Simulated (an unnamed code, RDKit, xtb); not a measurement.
# Isomers of C5H10AlN, a sample narrowed down

Which of a sample of isomers of C5H10AlN is the most stable in the gas at 298.15 K, and what are its properties? The sample is small against all isomers, and the most stable one of this formula need not be in it.

Plan: many cheap relaxations first (GFN2-xTB), then density-functional screening, relaxation at B3LYP-D3(BJ)/def2-SVP, vibrations (at GFN2-xTB) and a final energy. The numbers are computed, not measured.

1 further run of the same task is left out (set aside as unsound or not needed).

## 1. Candidates

Isomers were taken from a list of plausible structures; this is a sample, not all of them. That gives 14 candidates.

| label | SMILES | spin |
| --- | --- | --- |
| c106 | CC#[N+][AlH2-][CH]1CC1 | singlet |
| c310 | CC#[N+][AlH2-]/[CH]=C\C | singlet |
| c379 | C#[C][Al]([CH3])[NH]CC | singlet |
| c466 | C[N]([AlH2])[C@]12C[C@H]1C2 | singlet |
| c514 | C=[CH][Al@H-]([CH3])[N+]#CC | singlet |
| c515 | C=[CH][AlH2-][N+]#CCC | singlet |
| c592 | C#[C][Al@H-]([NH3+])[CH]1CC1 | singlet |
| c732 | C#[C][Al@H-]([NH3+])/[CH]=C\C | singlet |
| c749 | C=[C](C)[AlH2-][N+]#CC | singlet |
| c768 | C=C(C)CC#[N+][AlH3-] | singlet |
| c771 | C#CC[NH][Al]([CH3])[CH3] | singlet |
| c861 | [AlH2][N]1CC=CCC1 | singlet |
| c936 | C=C[CH2][AlH2-][N+]#CC | singlet |
| c994 | C1C[N@]2C[C@@H]1[CH2][AlH]2 | singlet |

Candidates are built by distance geometry, with a force field where one applies, in up to four conformers (letters a to d).

## 2. Cheap relaxation of all starts

All 39 starts are relaxed the same way. One of them, c732c (taken from a list of plausible isomers, embedded by distance geometry and UFF), in full:

start.xyz

```xyz
17
c732c
C      0.465071     4.324235    -1.122550
C      0.793919     3.412835    -0.412929
C      1.310515     0.269049    -0.395723
C      0.548196    -0.808683    -0.113377
C     -0.372340    -0.925567     0.989773
Al     1.288345     1.926009     0.679357
N      3.043199     2.238143     1.386299
H      0.225965     5.151229    -1.725963
H      0.289196     1.798717     1.901971
H      3.749420     2.366888     0.590928
H      3.326311     1.427322     1.969906
H      3.037265     3.095606     1.959003
H      1.976974     0.279266    -1.238609
H      0.670065    -1.698205    -0.817747
H     -1.178207    -0.157894     0.986213
H     -0.813724    -1.988783     1.006226
H      0.184158    -0.808968     1.920309
```

On the command line:

```
xtb start.xyz --gfn 2 --opt
```

Log, shortened:

```text
* xtb version 6.7.1
[...]
          :  # basis functions                  44          :
[...]
          :  # electrons                        38          :
[...]
          :  Hamiltonian                  GFN2-xTB          :
[...]
          :  net charge                          0          :
          :  unpaired electrons                  0          :
[...]
   *** convergence criteria satisfied after 14 iterations ***
[...]
   *** GEOMETRY OPTIMIZATION CONVERGED AFTER 49 ITERATIONS ***
[...]
   *** convergence criteria satisfied after 3 iterations ***
[...]
         ::                     SUMMARY                     ::
         :::::::::::::::::::::::::::::::::::::::::::::::::::::
         :: total energy             -19.678850305471 Eh    ::
         :: gradient norm              0.000698030411 Eh/a0 ::
         :: HOMO-LUMO gap              3.994898760460 eV    ::
         ::.................................................::
         :: SCC energy               -20.035226916458 Eh    ::
         :: -> isotropic ES            0.046187950089 Eh    ::
         :: -> anisotropic ES          0.014078758923 Eh    ::
         :: -> anisotropic XC          0.013254105699 Eh    ::
         :: -> dispersion             -0.010488498117 Eh    ::
         :: repulsion energy           0.356376610987 Eh    ::
         :: add. restraining           0.000000000000 Eh    ::
         :: total charge               0.000000000000 e     ::
         :::::::::::::::::::::::::::::::::::::::::::::::::::::
[...]
        19        2.0000           -0.3462793              -9.4227 (HOMO)
        20                         -0.1994695              -5.4278 (LUMO)
[...]
     #   Z          covCN         q      C6AA      α(0)
     1   6          1.910    -0.089    33.551     9.355
     2   6          1.820    -0.152    35.515     9.629
     3   6          2.745    -0.162    32.172     9.287
     4   6          2.900    -0.020    28.498     8.753
     5   6          3.756    -0.104    22.545     6.770
     6  13          3.318     0.247    96.104    19.977
     7   7          3.325    -0.302    27.770     7.827
     8   1          0.928     0.037     2.490     2.468
     9   1          0.878    -0.199    10.764     5.136
    10   1          0.860     0.202     1.094     1.638
    11   1          0.860     0.196     1.128     1.664
    12   1          0.860     0.202     1.094     1.638
    13   1          0.923     0.013     2.849     2.640
    14   1          0.925     0.004     2.996     2.707
[...]
molecular dipole:
                 x           y           z       tot (Debye)
 q only:        1.618       0.235       0.569
   full:        1.830       0.291       0.358       4.797
molecular quadrupole (traceless):
[...]
          | TOTAL ENERGY              -19.678850305471 Eh   |
          | GRADIENT NORM               0.000698030411 Eh/α |
          | HOMO-LUMO GAP               3.994898760460 eV   |
           -------------------------------------------------
[...]
```

## 3. What the search left

39 of the 39 relaxations converged; 7 ended on a minimum already found. 32 distinct structures remain, the lowest 22 here:

| label | start | SMILES after | spin | energy (kcal/mol) | note |
| --- | --- | --- | --- | --- | --- |
| c861d | drawn | [AlH2][N]1CC=CCC1 | singlet | 0.0 |  |
| c861a | drawn | [AlH2][N]1CC=CCC1 | singlet | 0.4 |  |
| c994a | drawn | C1C[N@]2C[C@@H]1[CH2][AlH]2 | singlet | 10.8 |  |
| c936a | drawn | [CH2][CH][CH2][C]([CH3])[N][AlH2] ‡ | singlet | 12.2 | bonds changed |
| c768a | drawn | C=C(C)CC#[N+][AlH3-] | singlet | 22.3 |  |
| c466b | drawn | C[N]([AlH2])[C@]12C[C@H]1C2 | singlet | 34.8 |  |
| c106b | drawn | CC#[N+][AlH2-][CH]1CC1 | singlet | 38.0 |  |
| c106a | drawn | CC#[N+][AlH2-][CH]1CC1 | singlet | 38.7 |  |
| c310b | drawn | CC#[N+][AlH2-]/[CH]=C\C | singlet | 39.7 |  |
| c310a | drawn | CC#[N+][AlH2-]/[CH]=C\C | singlet | 39.8 |  |
| c749b | drawn | C=[C](C)[AlH2-][N+]#CC | singlet | 41.5 |  |
| c749a | drawn | C=[C](C)[AlH2-][N+]#CC | singlet | 41.5 |  |
| c749c | drawn | C=[C](C)[AlH2-][N+]#CC | singlet | 41.5 |  |
| c749d | drawn | C=[C](C)[AlH2-][N+]#CC | singlet | 41.5 |  |
| c936b | drawn | C=C[CH2][AlH2-][N+]#CC | singlet | 42.1 |  |
| c515a | drawn | C=[CH][AlH2-][N+]#CCC | singlet | 45.1 |  |
| c515c | drawn | C=[CH][AlH2-][N+]#CCC | singlet | 46.6 |  |
| c515b | drawn | C=[CH][AlH2-][N+]#CCC | singlet | 46.7 |  |
| c379a | drawn | C#[C][Al]([CH3])[NH]CC | singlet | 51.7 |  |
| c379c | drawn | C#[C][Al]([CH3])[NH]CC | singlet | 51.9 |  |
| c379d | drawn | C#[C][Al]([CH3])[NH]CC | singlet | 52.0 |  |
| c514b | drawn | C=[CH][Al@H-]([CH3])[N+]#CC | singlet | 58.3 |  |

‡ marks the bonded skeleton alone, with all bonds drawn single: no Lewis structure was assigned that passes a check against the bond lengths.

## 4. Single points on the low minima

A choice of the minima (the low ones first, few conformers of a pattern, up to a cap) and the lowest that fell apart get a single point at r2SCAN-D4/def2-SVP on the tight-binding geometry, and one at HF/STO-3G for comparison. The lowest singlets are also tried as triplets at the same geometry (label ending in t). The first, c861d:

input.yaml

```yaml
basis:
  gaussian:
    orbitals: def2-SVP
crystal:
  periodic: [false, false, false]
  atoms:
    - symbol: C
      position_ang: [-1.939289, -1.110713, -0.191885]
    - symbol: C
      position_ang: [-1.607476, -0.217500, 0.966900]
    - symbol: C
      position_ang: [-0.416305, 0.338979, 1.112680]
    - symbol: C
      position_ang: [0.699967, 0.124420, 0.135258]
    - symbol: C
      position_ang: [0.159435, -0.473843, -1.166951]
    - symbol: Al
      position_ang: [-0.342586, -3.296599, -1.148982]
    - symbol: N
      position_ang: [-0.746870, -1.571612, -0.884840]
    - symbol: H
      position_ang: [-1.334034, -4.399894, -0.729394]
    - symbol: H
      position_ang: [0.996099, -3.680741, -1.810218]
    - symbol: H
      position_ang: [-2.601610, -0.558700, -0.881679]
    - symbol: H
      position_ang: [-2.491456, -1.994243, 0.155161]
    - symbol: H
      position_ang: [-2.404928, -0.037008, 1.673515]
    - symbol: H
      position_ang: [-0.199724, 0.975317, 1.960506]
    - symbol: H
      position_ang: [1.431704, -0.561663, 0.575205]
    - symbol: H
      position_ang: [1.209555, 1.070147, -0.064729]
    - symbol: H
      position_ang: [-0.363495, 0.306479, -1.737020]
    - symbol: H
      position_ang: [0.984325, -0.859238, -1.777947]
hamiltonian:
  xc: r2scan
  dispersion: d4
scf:
  lower_state_search: off
```

On the command line:

```
dft run input.yaml --threads 4 --pin off --max-ram 7830MiB --events-out events.jsonl --progress --plain --runs-dir runs
```

Log, shortened:

```text
Warning: RAYON_NUM_THREADS=4 ignored (pool sized by the plan → 4); use --threads N
Functional definition: r2SCAN
  name "r2SCAN"
[...]
1735 factors; their error is unknown
[...]
mean field -13422.76891574 eV, -493.2776593740 hartree, gradient 7.5e-6 eV, S^2 0.000000; 0 other end points of the search recorded, 0 dependent functions left out
reference -13422.76892956 eV, -493.2776598819 hartree; 30, 30 occupied and 122, 122 virtual orbitals, 1735 factors
Total energy: -13422.88691160 eV, -493.2819956418 hartree
Checks for a lower state left out: stability, starts, cluster_reference, orbital_swaps, neighbouring_geometries, increment
```

It took 2.4 s on 4 threads of Arm Neoverse V1, shared host; peak memory 0.21 GiB.

Relative energies in kcal/mol, each column from its lowest structure that stays in one piece:

| label | SMILES | spin | GFN2-xTB | HF/STO-3G | r2SCAN-D4/def2-SVP |
| --- | --- | --- | --- | --- | --- |
| c861d | [AlH2][N]1CC=CCC1 | singlet | 0.0 | 24.6 | 0.0 |
| c994a | C1C[N@]2C[C@@H]1[CH2][AlH]2 | singlet | 10.8 | 0.0 | 5.1 |
| c936a | [CH2][CH][CH2][C]([CH3])[N][AlH2] ‡ | singlet | 12.2 | 60.0 | 8.0 |
| c861a | [AlH2][N]1CC=CCC1 | singlet | 0.4 | 36.2 | 13.8 |
| c768a | C=C(C)CC#[N+][AlH3-] | singlet | 22.3 | 82.9 | 30.0 |
| c936at | [CH2][CH][CH2][C]([CH3])[N][AlH2] ‡ | triplet | – | – | 80.8 |
| c994at | C1C[N@]2C[C@@H]1[CH2][AlH]2 | triplet | – | – | 84.2 |
| c861dt | [AlH2][N]1CC=CCC1 | triplet | – | – | 89.8 |

‡ marks the bonded skeleton alone, with all bonds drawn single: no Lewis structure was assigned that passes a check against the bond lengths.

## 5. Third filter: density-functional geometries

3 candidates are relaxed at B3LYP-D3(BJ)/def2-SVP (chosen among the lowest in one piece). The first, c861d:

input.yaml

```yaml
crystal:
  periodic: [false, false, false]
  atoms:
    - {symbol: C, position_ang: [-1.939289, -1.110713, -0.191885]}
    - {symbol: C, position_ang: [-1.607476, -0.217500, 0.966900]}
    - {symbol: C, position_ang: [-0.416305, 0.338979, 1.112680]}
    - {symbol: C, position_ang: [0.699967, 0.124420, 0.135258]}
    - {symbol: C, position_ang: [0.159435, -0.473843, -1.166951]}
    - {symbol: Al, position_ang: [-0.342586, -3.296599, -1.148982]}
    - {symbol: "N", position_ang: [-0.746870, -1.571612, -0.884840]}
    - {symbol: H, position_ang: [-1.334034, -4.399894, -0.729394]}
    - {symbol: H, position_ang: [0.996099, -3.680741, -1.810218]}
    - {symbol: H, position_ang: [-2.601610, -0.558700, -0.881679]}
    - {symbol: H, position_ang: [-2.491456, -1.994243, 0.155161]}
    - {symbol: H, position_ang: [-2.404928, -0.037008, 1.673515]}
    - {symbol: H, position_ang: [-0.199724, 0.975317, 1.960506]}
    - {symbol: H, position_ang: [1.431704, -0.561663, 0.575205]}
    - {symbol: H, position_ang: [1.209555, 1.070147, -0.064729]}
    - {symbol: H, position_ang: [-0.363495, 0.306479, -1.737020]}
    - {symbol: H, position_ang: [0.984325, -0.859238, -1.777947]}
basis:
  gaussian:
    orbitals: def2-SVP
hamiltonian:
  xc: {name: B3LYP}
  dispersion: d3bj
scf:
  lower_state_search: off
relax:
  f_tol: 0.006
```

On the command line:

```
dft run input.yaml --threads 4 --pin off --max-ram 7830MiB --events-out events.jsonl --progress --plain --runs-dir runs
```

Log, shortened:

```text
Warning: RAYON_NUM_THREADS=4 ignored (pool sized by the plan → 4); use --threads N
[...]
Functional definition: B3LYP
  name "B3LYP"
[...]
1719 factors; integrals over basis functions are off by at most 3.5e-4 eV
[...]
mean field -13428.41626376 eV, -493.4851955858 hartree, gradient 3.3e-6 eV, S^2 0.000000; 0 other end points of the search recorded, 0 dependent functions left out
[...]
reference -13428.41655291 eV, -493.4852062116 hartree; 30, 30 occupied and 122, 122 virtual orbitals, 1719 factors
relax step   1: F+E_penalty+E_count = -13429.18781745 eV  Δ(F+E_penalty+E_count) = +0.000e0 eV  max|allowed force component| = 6.603e-1 eV/Å  Δτ_max = 0.0000 Å  (16 SCF iters, accepted)
[...]
relax step   3: F+E_penalty+E_count = -13429.27160224 eV  Δ(F+E_penalty+E_count) = -4.432e-3 eV  max|allowed force component| = 4.088e-2 eV/Å  Δτ_max = 0.0296 Å  (21 SCF iters, accepted)
[...]
Atom 8 at     1.002738    -3.638146    -1.931261 Å, force     0.001191     0.000167    -0.001273 eV/Å
Atom 9 at    -2.621762    -0.638152    -0.877933 Å, force    -0.000835     0.000237    -0.000246 eV/Å
Atom 10 at    -2.485672    -2.018402     0.211817 Å, force     0.000175    -0.000747     0.000011 eV/Å
Atom 11 at    -2.433643     0.018051     1.663403 Å, force    -0.003875    -0.000370    -0.001125 eV/Å
Atom 12 at    -0.235369     1.028207     1.972039 Å, force     0.003275     0.000864    -0.000012 eV/Å
Atom 13 at     1.478142    -0.515188     0.609338 Å, force    -0.000125    -0.001889     0.000142 eV/Å
Atom 14 at     1.215429     1.089526    -0.077711 Å, force     0.000974    -0.000058     0.000370 eV/Å
Atom 15 at    -0.329453     0.272019    -1.742042 Å, force    -0.000546     0.000635    -0.000536 eV/Å
Atom 16 at     1.028901    -0.870517    -1.757869 Å, force     0.000394     0.000299     0.000116 eV/Å
Dipole moment:    -0.021255     0.220840     0.044789 e Å
Checks for a lower state left out: stability, starts, cluster_reference, orbital_swaps, neighbouring_geometries, increment
```

It took 25 s on 4 threads of Arm Neoverse V1, shared host; peak memory 0.42 GiB.

Energy change by step (eV): 0.0000, -0.0794, -0.0838, -0.0845, -0.0848, -0.0849, -0.0850, -0.0837, -0.0850.

After the run. Some bond lengths: C1–C2 1.508 Å, C2–C3 1.338 Å, C3–C4 1.506 Å, C4–C5 1.534 Å, C1–N7 1.458 Å, C5–N7 1.459 Å, Al6–N7 1.786 Å, Al6–H8 1.582 Å, Al6–H9 1.583 Å, C1–H10 1.113 Å, C1–H11 1.104 Å, C2–H12 1.095 Å, C3–H13 1.095 Å, C4–H14 1.107 Å, C4–H15 1.105 Å, C5–H16 1.109 Å. Some angles: C1–C2–C3 122.4°, C2–C1–N7 112.7°, C2–C3–C4 122.2°, C3–C4–C5 110.7°, C4–C5–N7 111.3°, C1–N7–C5 111.9°, C1–N7–Al6 123.9°, C5–N7–Al6 124.0°, C1–C2–H12 117.1°, C3–C2–H12 120.5°.

## 6. After refinement

| label | spin | r2SCAN-D4/def2-SVP (kcal/mol) | B3LYP-D3(BJ)/def2-SVP, relaxed (kcal/mol) | time |
| --- | --- | --- | --- | --- |
| c861d | singlet | 0.0 | 0.0 | 25 s |
| c936a | singlet | 8.0 | 5.5 | 41 s |
| c994a | singlet | 5.1 | 8.9 | 29 s |

c861d: Some bond lengths: C1–C2 1.508 Å, C2–C3 1.338 Å, C3–C4 1.506 Å, C4–C5 1.534 Å, C1–N7 1.458 Å, C5–N7 1.459 Å, Al6–N7 1.786 Å, Al6–H8 1.582 Å, Al6–H9 1.583 Å, C1–H10 1.113 Å, C1–H11 1.104 Å, C2–H12 1.095 Å, C3–H13 1.095 Å, C4–H14 1.107 Å, C4–H15 1.105 Å, C5–H16 1.109 Å. Some angles: C1–C2–C3 122.4°, C2–C1–N7 112.7°, C2–C3–C4 122.2°, C3–C4–C5 110.7°, C4–C5–N7 111.3°, C1–N7–C5 111.9°, C1–N7–Al6 123.9°, C5–N7–Al6 124.0°, C1–C2–H12 117.1°, C3–C2–H12 120.5°.

c936a: Bond lengths: C1–C2 1.490 Å, C2–C3 1.347 Å, C1–C4 1.567 Å, C4–C5 1.512 Å, C4–N7 1.257 Å, Al6–N7 1.813 Å, C1–H8 1.104 Å, C1–H9 1.101 Å, C2–H10 1.097 Å, C3–H11 1.095 Å, C3–H12 1.094 Å, Al6–H13 1.586 Å, Al6–H14 1.585 Å, C5–H15 1.104 Å, C5–H16 1.104 Å, C5–H17 1.097 Å. Some angles: C1–C2–C3 124.7°, C2–C1–C4 112.1°, C1–C4–C5 113.3°, C1–C4–N7 122.9°, C5–C4–N7 123.8°, C4–N7–Al6 134.1°, C1–C2–H10 116.6°, C3–C2–H10 118.4°, C2–C1–H8 111.1°, C2–C1–H9 111.0°.

c994a: Some bond lengths: C1–C2 1.574 Å, C1–C4 1.550 Å, C3–C4 1.553 Å, C4–C5 1.557 Å, C5–Al6 1.987 Å, C2–N7 1.478 Å, C3–N7 1.478 Å, Al6–N7 1.848 Å, C1–H8 1.101 Å, C1–H9 1.102 Å, C2–H10 1.106 Å, C2–H11 1.106 Å, C3–H12 1.108 Å, C3–H13 1.106 Å, C4–H14 1.103 Å, C5–H15 1.105 Å. Some angles: C1–C2–N7 106.4°, C2–C1–C4 103.4°, C1–C4–C3 99.8°, C1–C4–C5 111.4°, C3–C4–C5 106.5°, C4–C3–N7 102.1°, C4–C5–Al6 96.9°, C5–Al6–N7 95.0°, C2–N7–C3 101.2°, C2–N7–Al6 106.4°.

## 7. Vibrations and thermal terms

The lowest few in one piece go on as finalists. In this search the thermal terms come from GFN2-xTB at its own nearest minimum. The first, c861d:

start.xyz

```xyz
17
c861d
C     -1.927474    -1.146580    -0.171491
C     -1.620754    -0.201481     0.963178
C     -0.418379     0.364609     1.120320
C      0.709379     0.134224     0.149109
C      0.189865    -0.505069    -1.145136
Al    -0.361550    -3.319821    -1.195175
N     -0.727392    -1.603455    -0.862185
H     -1.429694    -4.396238    -0.742822
H      1.002738    -3.638146    -1.931261
H     -2.621762    -0.638152    -0.877933
H     -2.485672    -2.018402     0.211817
H     -2.433643     0.018051     1.663403
H     -0.235369     1.028207     1.972039
H      1.478142    -0.515188     0.609338
H      1.215429     1.089526    -0.077711
H     -0.329453     0.272019    -1.742042
H      1.028901    -0.870517    -1.757869
```

On the command line:

```
xtb start.xyz --gfn 2 --ohess tight
```

Log, shortened:

```text
* xtb version 6.7.1
[...]
          :  # basis functions                  44          :
[...]
          :  # electrons                        38          :
[...]
          :  Hamiltonian                  GFN2-xTB          :
[...]
          :  net charge                          0          :
          :  unpaired electrons                  0          :
[...]
   *** convergence criteria satisfied after 13 iterations ***
[...]
   *** GEOMETRY OPTIMIZATION CONVERGED AFTER 10 ITERATIONS ***
[...]
   *** convergence criteria satisfied after 3 iterations ***
[...]
         ::                     SUMMARY                     ::
         :::::::::::::::::::::::::::::::::::::::::::::::::::::
         :: total energy             -19.798329271922 Eh    ::
         :: gradient norm              0.000264339843 Eh/a0 ::
         :: HOMO-LUMO gap              3.706342321656 eV    ::
         ::.................................................::
         :: SCC energy               -20.077057353141 Eh    ::
         :: -> isotropic ES            0.034631107177 Eh    ::
         :: -> anisotropic ES          0.008924453141 Eh    ::
         :: -> anisotropic XC          0.007895000958 Eh    ::
         :: -> dispersion             -0.012588703602 Eh    ::
         :: repulsion energy           0.278728081219 Eh    ::
         :: add. restraining           0.000000000000 Eh    ::
         :: total charge              -0.000000000000 e     ::
         :::::::::::::::::::::::::::::::::::::::::::::::::::::
[...]
        19        2.0000           -0.3494279              -9.5084 (HOMO)
        20                         -0.2132223              -5.8021 (LUMO)
[...]
molecular dipole:
                 x           y           z       tot (Debye)
 q only:       -0.031       0.473       0.070
   full:       -0.038       0.490       0.068       1.260
molecular quadrupole (traceless):
[...]
          | TOTAL ENERGY              -19.798329271921 Eh   |
          | TOTAL ENTHALPY            -19.656399473722 Eh   |
          | TOTAL FREE ENERGY         -19.699026560049 Eh   |
          | GRADIENT NORM               0.000264389662 Eh/α |
[...]
```

## 8. Thermal terms of the finalists

As xtb prints them, at 298.15 K, with its own treatment of low modes:

| label | SMILES | spin | lowest mode (cm⁻¹) | zero-point (kcal/mol) | G − E (kcal/mol) |
| --- | --- | --- | --- | --- | --- |
| c861d | [AlH2][N]1CC=CCC1 | singlet | 54 | 83.2 | 62.3 |
| c936a | [CH2][CH][CH2][C]([CH3])[N][AlH2] ‡ | singlet | 48 | 80.9 | 59.5 |
| c994a | C1C[N@]2C[C@@H]1[CH2][AlH]2 | singlet | 112 | 86.4 | 67.2 |

‡ marks the bonded skeleton alone, with all bonds drawn single: no Lewis structure was assigned that passes a check against the bond lengths.

(Part 1 of 2 ends here.)
